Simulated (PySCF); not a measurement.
# C5H6F2: core binding energies at several levels of theory, part 2 of 4

PySCF 2.14.0. Atoms count from 0. Earlier steps stand in the parts before.

## 4. Core-electron binding energies: PBE0, X2C

Job settings and geometry (Å):

```
{"job": {"kind": "xps", "xc": "PBE0"}, "charge": 0, "multiplicity": 1}
F      2.059196     0.504450     1.988700
C      1.773835    -0.172214     0.875199
C      0.651476     0.032559     0.200445
C     -0.580279     0.857965     0.470253
C     -1.329873    -0.148738    -0.419057
F     -2.211325     0.371054    -1.320111
C      0.012022    -0.643763    -0.986395
H      2.547696    -0.894228     0.598868
H     -0.539485     1.840415    -0.029840
H     -0.906336     0.992847     1.511528
H     -1.847133    -0.923009     0.170880
H      0.226074    -0.108905    -1.927501
H      0.158294    -1.723027    -1.138702
```

With the program's defaults for keys left out, this is: delta-SCF UKS PBE0, pcX-2 on the ionised atom, pcseg-1 elsewhere, spin-free X2C.

What it wrote:

```text
ground state, core basis on atom 0 (F), 159 functions
  cycle   1  E = -393.51769986  |g| = 5.78e-01
  cycle   2  E = -393.47681988  |g| = 7.92e-01
  cycle   3  E = -393.57463913  |g| = 5.84e-02
  cycle   4  E = -393.57517970  |g| = 2.52e-02
  cycle   5  E = -393.57531451  |g| = 7.79e-03
  cycle   6  E = -393.57532549  |g| = 3.67e-03
  cycle   7  E = -393.57532791  |g| = 5.85e-04
  cycle   8  E = -393.57532796  |g| = 1.99e-04
  E(ground) = -393.57577227 Eh
hole in F 1s of atom 0
  cycle   1  E = -367.23413453  |g| = 2.60e+00
  cycle   2  E = -367.12426904  |g| = 2.12e+00
  cycle   3  E = -368.01059295  |g| = 5.26e-01
  cycle   4  E = -368.05624006  |g| = 4.14e-01
  cycle   5  E = -368.14121106  |g| = 3.77e-02
  cycle   6  E = -368.14148102  |g| = 2.82e-02
  cycle   7  E = -368.14175339  |g| = 3.18e-03
  cycle   8  E = -368.14175683  |g| = 1.44e-03
  cycle   9  E = -368.14175720  |g| = 2.74e-04
  E(ion) = -368.14220526 Eh   <S^2> = 0.7554   hole on atom = 1.000   binding energy = 692.083 eV
ground state, core basis on atom 1 (C), 159 functions
  cycle   1  E = -393.52838344  |g| = 9.03e-02
  cycle   2  E = -393.52744532  |g| = 1.04e-01
  cycle   3  E = -393.52912781  |g| = 1.63e-02
  cycle   4  E = -393.52916662  |g| = 4.43e-03
  cycle   5  E = -393.52917116  |g| = 4.74e-04
  E(ground) = -393.52919398 Eh
hole in C 1s of atom 1
  cycle   1  E = -382.22821074  |g| = 1.51e+00
  cycle   2  E = -380.63042814  |g| = 2.25e+00
  cycle   3  E = -382.64825798  |g| = 5.60e-01
  cycle   4  E = -382.76713836  |g| = 2.83e-01
  cycle   5  E = -382.79223233  |g| = 9.55e-02
  cycle   6  E = -382.79540097  |g| = 3.17e-02
  cycle   7  E = -382.79581181  |g| = 7.59e-03
  cycle   8  E = -382.79584913  |g| = 5.16e-03
  cycle   9  E = -382.79586922  |g| = 1.83e-03
  cycle  10  E = -382.79587744  |g| = 9.57e-04
  cycle  11  E = -382.79587878  |g| = 4.59e-04
  E(ion) = -382.79590460 Eh   <S^2> = 0.7779   hole on atom = 1.000   binding energy = 292.068 eV
ground state, core basis on atom 2 (C), 159 functions
  cycle   1  E = -393.52793924  |g| = 6.20e-02
  cycle   2  E = -393.52770398  |g| = 3.97e-02
  cycle   3  E = -393.52781200  |g| = 3.31e-02
  cycle   4  E = -393.52808007  |g| = 3.81e-03
  cycle   5  E = -393.52808241  |g| = 4.01e-04
  E(ground) = -393.52813330 Eh
hole in C 1s of atom 2
  cycle   1  E = -382.28602643  |g| = 1.53e+00
  cycle   2  E = -381.56898439  |g| = 1.89e+00
  cycle   3  E = -382.78176869  |g| = 4.31e-01
  cycle   4  E = -382.83560720  |g| = 2.35e-01
  cycle   5  E = -382.85484142  |g| = 4.86e-02
  cycle   6  E = -382.85573348  |g| = 1.38e-02
  cycle   7  E = -382.85585759  |g| = 5.59e-03
  cycle   8  E = -382.85590639  |g| = 3.41e-03
  cycle   9  E = -382.85593833  |g| = 1.82e-03
  cycle  10  E = -382.85594875  |g| = 1.14e-03
  cycle  11  E = -382.85594982  |g| = 3.43e-04
  E(ion) = -382.85603096 Eh   <S^2> = 0.7850   hole on atom = 1.000   binding energy = 290.403 eV
ground state, core basis on atom 3 (C), 159 functions
  cycle   1  E = -393.52644622  |g| = 6.02e-02
  cycle   2  E = -393.52641448  |g| = 2.31e-02
  cycle   3  E = -393.52643734  |g| = 2.09e-02
  cycle   4  E = -393.52653292  |g| = 4.03e-03
  cycle   5  E = -393.52653798  |g| = 3.94e-04
  E(ground) = -393.52645012 Eh
hole in C 1s of atom 3
  cycle   1  E = -382.28835886  |g| = 1.52e+00
  cycle   2  E = -381.77705789  |g| = 1.72e+00
  cycle   3  E = -382.79534473  |g| = 3.45e-01
  cycle   4  E = -382.82547354  |g| = 2.18e-01
  cycle   5  E = -382.84523062  |g| = 3.56e-02
  cycle   6  E = -382.84575832  |g| = 1.25e-02
  cycle   7  E = -382.84582468  |g| = 3.80e-03
  cycle   8  E = -382.84583214  |g| = 1.67e-03
  cycle   9  E = -382.84583407  |g| = 5.39e-04
  cycle  10  E = -382.84583540  |g| = 1.84e-04
  E(ion) = -382.84571438 Eh   <S^2> = 0.7638   hole on atom = 1.000   binding energy = 290.638 eV
ground state, core basis on atom 4 (C), 159 functions
  cycle   1  E = -393.53053615  |g| = 6.21e-02
  cycle   2  E = -393.53048536  |g| = 2.99e-02
  cycle   3  E = -393.53056510  |g| = 2.25e-02
  cycle   4  E = -393.53065729  |g| = 2.54e-03
  cycle   5  E = -393.53065867  |g| = 2.51e-04
  E(ground) = -393.53074143 Eh
hole in C 1s of atom 4
  cycle   1  E = -382.22067654  |g| = 1.52e+00
  cycle   2  E = -379.43995010  |g| = 2.56e+00
  cycle   3  E = -382.46648596  |g| = 8.36e-01
  cycle   4  E = -382.72443799  |g| = 3.71e-01
  cycle   5  E = -382.77017474  |g| = 1.18e-01
  cycle   6  E = -382.77423714  |g| = 4.24e-02
  cycle   7  E = -382.77499286  |g| = 1.38e-02
  cycle   8  E = -382.77508253  |g| = 3.92e-03
  cycle   9  E = -382.77509305  |g| = 1.31e-03
  cycle  10  E = -382.77509439  |g| = 7.49e-04
  cycle  11  E = -382.77509476  |g| = 2.01e-04
  E(ion) = -382.77514450 Eh   <S^2> = 0.7661   hole on atom = 1.000   binding energy = 292.675 eV
ground state, core basis on atom 5 (F), 159 functions
  cycle   1  E = -393.57529957  |g| = 1.12e-01
  cycle   2  E = -393.57506930  |g| = 5.50e-02
  cycle   3  E = -393.57517213  |g| = 4.91e-02
  cycle   4  E = -393.57552215  |g| = 3.97e-03
  cycle   5  E = -393.57552595  |g| = 8.44e-04
  cycle   6  E = -393.57552529  |g| = 1.90e-04
  E(ground) = -393.57583256 Eh
hole in F 1s of atom 5
  cycle   1  E = -367.25739249  |g| = 2.60e+00
  cycle   2  E = -366.67814065  |g| = 2.32e+00
  cycle   3  E = -367.90408702  |g| = 7.10e-01
  cycle   4  E = -368.12317492  |g| = 2.81e-01
  cycle   5  E = -368.15720244  |g| = 8.45e-02
  cycle   6  E = -368.15966629  |g| = 4.46e-02
  cycle   7  E = -368.16063743  |g| = 6.30e-03
  cycle   8  E = -368.16065115  |g| = 2.94e-03
  cycle   9  E = -368.16065477  |g| = 7.23e-04
  cycle  10  E = -368.16065516  |g| = 2.54e-04
  E(ion) = -368.16091873 Eh   <S^2> = 0.7554   hole on atom = 1.000   binding energy = 691.575 eV
ground state, core basis on atom 6 (C), 159 functions
  cycle   1  E = -393.52562818  |g| = 7.92e-02
  cycle   2  E = -393.52503531  |g| = 8.11e-02
  cycle   3  E = -393.52604701  |g| = 2.10e-02
  cycle   4  E = -393.52611370  |g| = 8.41e-03
  cycle   5  E = -393.52613064  |g| = 5.81e-04
  cycle   6  E = -393.52613053  |g| = 1.53e-04
  E(ground) = -393.52630511 Eh
hole in C 1s of atom 6
  cycle   1  E = -382.28428580  |g| = 1.52e+00
  cycle   2  E = -381.77415657  |g| = 1.72e+00
  cycle   3  E = -382.78966141  |g| = 3.53e-01
  cycle   4  E = -382.82073860  |g| = 2.24e-01
  cycle   5  E = -382.84077456  |g| = 3.60e-02
  cycle   6  E = -382.84132488  |g| = 1.11e-02
  cycle   7  E = -382.84138269  |g| = 3.30e-03
  cycle   8  E = -382.84138888  |g| = 1.81e-03
  cycle   9  E = -382.84139193  |g| = 5.69e-04
  cycle  10  E = -382.84139209  |g| = 1.84e-04
  E(ion) = -382.84162896 Eh   <S^2> = 0.7639   hole on atom = 1.000   binding energy = 290.745 eV
```

Wall time 48 s (1 thread of AMD EPYC 7R43, shared host); peak memory 0.62 GiB.

Binding energies by hole, beside the orbital energy of the ground state; the difference holds orbital relaxation and, for a density functional, its self-interaction error:

| hole | stands for | environment | ΔSCF (eV) | −ε (eV) | ⟨S²⟩ |
| --- | --- | --- | --- | --- | --- |
| F1s on F0 | F0 | vinylic fluorine | 692.08 | 675.0 | 0.755 |
| C1s on C1 | C1 | alkene CH bonded to F | 292.07 | 280.5 | 0.778 |
| C1s on C2 | C2 | fully substituted alkene carbon | 290.40 | 278.9 | 0.785 |
| C1s on C3 | C3 | allylic sp3 CH2 | 290.64 | 278.8 | 0.764 |
| C1s on C4 | C4 | sp3 CH bonded to F | 292.67 | 280.8 | 0.766 |
| F1s on F5 | F5 | fluorine on an sp3 carbon | 691.58 | 674.4 | 0.755 |
| C1s on C6 | C6 | allylic sp3 CH2 | 290.74 | 278.9 | 0.764 |

## 5. Core holes by ΔSCF: PBE, X2C

Settings changed since step 4:

```diff
@@ -1,2 +1,2 @@
-{"job": {"kind": "xps", "xc": "PBE0"}, "charge": 0, "multiplicity": 1}
+{"job": {"kind": "xps", "xc": "PBE"}, "charge": 0, "multiplicity": 1}
 F      2.059196     0.504450     1.988700
```

Level: delta-SCF UKS PBE, pcX-2 on the ionised atom, pcseg-1 elsewhere, spin-free X2C.

What it wrote:

```text
ground state, core basis on atom 0 (F), 159 functions
  cycle   1  E = -393.48733925  |g| = 6.24e-01
  cycle   2  E = -393.36187792  |g| = 1.06e+00
  cycle   3  E = -393.55625575  |g| = 1.36e-01
  cycle   4  E = -393.55994723  |g| = 6.55e-02
  cycle   5  E = -393.56090246  |g| = 2.77e-02
  cycle   6  E = -393.56107632  |g| = 5.08e-03
  cycle   7  E = -393.56107983  |g| = 1.61e-03
  cycle   8  E = -393.56108108  |g| = 3.52e-04
  E(ground) = -393.56163200 Eh
hole in F 1s of atom 0
  cycle   1  E = -367.22582019  |g| = 2.61e+00
  cycle   2  E = -364.61778571  |g| = 3.01e+00
  cycle   3  E = -366.65099201  |g| = 1.62e+00
  cycle   4  E = -368.08981607  |g| = 3.69e-01
  cycle   5  E = -368.11120632  |g| = 2.39e-01
  cycle   6  E = -368.12856927  |g| = 1.42e-01
  cycle   7  E = -368.13727771  |g| = 1.34e-02
  cycle   8  E = -368.13735221  |g| = 5.90e-03
  cycle   9  E = -368.13736640  |g| = 1.44e-03
  cycle  10  E = -368.13736712  |g| = 4.10e-04
  E(ion) = -368.13792350 Eh   <S^2> = 0.7544   hole on atom = 1.000   binding energy = 691.814 eV
ground state, core basis on atom 1 (C), 159 functions
  cycle   1  E = -393.51453758  |g| = 9.89e-02
  cycle   2  E = -393.51217763  |g| = 1.37e-01
  cycle   3  E = -393.51513867  |g| = 3.22e-02
  cycle   4  E = -393.51527760  |g| = 1.19e-02
  cycle   5  E = -393.51531465  |g| = 1.43e-03
  cycle   6  E = -393.51531504  |g| = 3.84e-04
  E(ground) = -393.51531624 Eh
hole in C 1s of atom 1
  cycle   1  E = -382.23365222  |g| = 1.52e+00
  cycle   2  E = -376.57675117  |g| = 3.44e+00
  cycle   3  E = -382.18132892  |g| = 1.25e+00
  cycle   4  E = -382.70827565  |g| = 5.18e-01
  cycle   5  E = -382.75760568  |g| = 3.39e-01
  cycle   6  E = -382.79351631  |g| = 1.21e-01
  cycle   7  E = -382.79989258  |g| = 3.50e-02
  cycle   8  E = -382.80044299  |g| = 9.07e-03
  cycle   9  E = -382.80048164  |g| = 2.60e-03
  cycle  10  E = -382.80048502  |g| = 1.12e-03
  cycle  11  E = -382.80048486  |g| = 2.74e-04
  E(ion) = -382.80048992 Eh   <S^2> = 0.7687   hole on atom = 1.000   binding energy = 291.565 eV
ground state, core basis on atom 2 (C), 159 functions
  cycle   1  E = -393.51365075  |g| = 7.70e-02
  cycle   2  E = -393.51268452  |g| = 6.83e-02
  cycle   3  E = -393.51267754  |g| = 6.67e-02
  cycle   4  E = -393.51380750  |g| = 1.53e-02
  cycle   5  E = -393.51384864  |g| = 1.42e-03
  cycle   6  E = -393.51384915  |g| = 4.47e-04
  E(ground) = -393.51387940 Eh
hole in C 1s of atom 2
  cycle   1  E = -382.28846894  |g| = 1.54e+00
  cycle   2  E = -380.71385243  |g| = 2.42e+00
  cycle   3  E = -382.70025694  |g| = 6.40e-01
  cycle   4  E = -382.77183709  |g| = 4.89e-01
  cycle   5  E = -382.85360733  |g| = 1.06e-01
  cycle   6  E = -382.85752458  |g| = 3.79e-02
  cycle   7  E = -382.85811132  |g| = 1.35e-02
  cycle   8  E = -382.85820112  |g| = 4.24e-03
  cycle   9  E = -382.85821146  |g| = 8.88e-04
  cycle  10  E = -382.85821194  |g| = 4.91e-04
  E(ion) = -382.85828009 Eh   <S^2> = 0.7712   hole on atom = 1.000   binding energy = 289.954 eV
ground state, core basis on atom 3 (C), 159 functions
  cycle   1  E = -393.51243343  |g| = 7.41e-02
  cycle   2  E = -393.51226683  |g| = 3.43e-02
  cycle   3  E = -393.51215096  |g| = 4.07e-02
  cycle   4  E = -393.51250312  |g| = 1.09e-02
  cycle   5  E = -393.51253398  |g| = 1.34e-03
  cycle   6  E = -393.51253400  |g| = 4.28e-04
  E(ground) = -393.51238785 Eh
hole in C 1s of atom 3
  cycle   1  E = -382.28883065  |g| = 1.53e+00
  cycle   2  E = -380.97299356  |g| = 2.24e+00
  cycle   3  E = -382.70427886  |g| = 5.66e-01
  cycle   4  E = -382.72885630  |g| = 5.08e-01
  cycle   5  E = -382.84363337  |g| = 9.66e-02
  cycle   6  E = -382.84684023  |g| = 5.17e-02
  cycle   7  E = -382.84779738  |g| = 1.06e-02
  cycle   8  E = -382.84784003  |g| = 2.62e-03
  cycle   9  E = -382.84784383  |g| = 5.39e-04
  cycle  10  E = -382.84784454  |g| = 3.57e-04
  E(ion) = -382.84765296 Eh   <S^2> = 0.7611   hole on atom = 1.000   binding energy = 290.202 eV
ground state, core basis on atom 4 (C), 159 functions
  cycle   1  E = -393.51606053  |g| = 7.70e-02
  cycle   2  E = -393.51572277  |g| = 5.19e-02
  cycle   3  E = -393.51587353  |g| = 4.43e-02
  cycle   4  E = -393.51622020  |g| = 5.68e-03
  cycle   5  E = -393.51622700  |g| = 6.24e-04
  cycle   6  E = -393.51622834  |g| = 1.05e-04
  E(ground) = -393.51631804 Eh
hole in C 1s of atom 4
  cycle   1  E = -382.22321423  |g| = 1.53e+00
  cycle   2  E = -378.60468616  |g| = 2.93e+00
  cycle   3  E = -382.31675720  |g| = 1.03e+00
  cycle   4  E = -382.67874638  |g| = 5.36e-01
  cycle   5  E = -382.76862701  |g| = 1.69e-01
  cycle   6  E = -382.77574249  |g| = 7.87e-02
  cycle   7  E = -382.77805964  |g| = 3.22e-02
  cycle   8  E = -382.77858620  |g| = 6.22e-03
  cycle   9  E = -382.77860196  |g| = 2.15e-03
  cycle  10  E = -382.77860452  |g| = 6.24e-04
  cycle  11  E = -382.77860446  |g| = 3.37e-04
  E(ion) = -382.77865155 Eh   <S^2> = 0.7626   hole on atom = 1.000   binding energy = 292.187 eV
ground state, core basis on atom 5 (F), 159 functions
  cycle   1  E = -393.56118635  |g| = 1.40e-01
  cycle   2  E = -393.56026817  |g| = 9.06e-02
  cycle   3  E = -393.56026726  |g| = 9.17e-02
  cycle   4  E = -393.56148976  |g| = 7.38e-03
  cycle   5  E = -393.56150139  |g| = 2.09e-03
  cycle   6  E = -393.56150370  |g| = 5.63e-04
  cycle   7  E = -393.56150553  |g| = 8.76e-05
  E(ground) = -393.56187817 Eh
hole in F 1s of atom 5
  cycle   1  E = -367.24939979  |g| = 2.61e+00
  cycle   2  E = -365.31404925  |g| = 2.83e+00
  cycle   3  E = -367.02799639  |g| = 1.43e+00
  cycle   4  E = -368.08517209  |g| = 4.19e-01
  cycle   5  E = -368.06797727  |g| = 4.04e-01
  cycle   6  E = -368.14817613  |g| = 1.28e-01
  cycle   7  E = -368.15536484  |g| = 4.07e-02
  cycle   8  E = -368.15598223  |g| = 7.97e-03
  cycle   9  E = -368.15599552  |g| = 4.56e-03
  cycle  10  E = -368.15600406  |g| = 3.64e-04
  E(ion) = -368.15632227 Eh   <S^2> = 0.7544   hole on atom = 1.000   binding energy = 691.320 eV
ground state, core basis on atom 6 (C), 159 functions
  cycle   1  E = -393.51167489  |g| = 8.33e-02
  cycle   2  E = -393.51055679  |g| = 8.96e-02
  cycle   3  E = -393.51154410  |g| = 4.80e-02
  cycle   4  E = -393.51188634  |g| = 2.31e-02
  cycle   5  E = -393.51202061  |g| = 1.57e-03
  cycle   6  E = -393.51202090  |g| = 4.37e-04
  E(ground) = -393.51222075 Eh
hole in C 1s of atom 6
  cycle   1  E = -382.28480832  |g| = 1.53e+00
  cycle   2  E = -380.94779407  |g| = 2.26e+00
  cycle   3  E = -382.69136966  |g| = 5.94e-01
  cycle   4  E = -382.72427759  |g| = 5.23e-01
  cycle   5  E = -382.83924822  |g| = 9.83e-02
  cycle   6  E = -382.84275441  |g| = 4.84e-02
  cycle   7  E = -382.84362610  |g| = 1.18e-02
  cycle   8  E = -382.84367894  |g| = 3.04e-03
  cycle   9  E = -382.84368335  |g| = 6.15e-04
  cycle  10  E = -382.84368304  |g| = 4.09e-04
  E(ion) = -382.84396780 Eh   <S^2> = 0.7611   hole on atom = 1.000   binding energy = 290.298 eV
```

Wall time 27 s (1 thread of AMD EPYC 7R43, shared host); peak memory 0.58 GiB.

The holes in one table. −ε is the ground-state orbital energy:

| hole | stands for | environment | ΔSCF (eV) | −ε (eV) | ⟨S²⟩ |
| --- | --- | --- | --- | --- | --- |
| F1s on F0 | F0 | vinylic fluorine | 691.81 | 661.0 | 0.754 |
| C1s on C1 | C1 | alkene CH bonded to F | 291.57 | 271.1 | 0.769 |
| C1s on C2 | C2 | fully substituted alkene carbon | 289.95 | 269.6 | 0.771 |
| C1s on C3 | C3 | allylic sp3 CH2 | 290.20 | 269.5 | 0.761 |
| C1s on C4 | C4 | sp3 CH bonded to F | 292.19 | 271.4 | 0.763 |
| F1s on F5 | F5 | fluorine on an sp3 carbon | 691.32 | 660.4 | 0.754 |
| C1s on C6 | C6 | allylic sp3 CH2 | 290.30 | 269.6 | 0.761 |

[end of part 2 of 4]
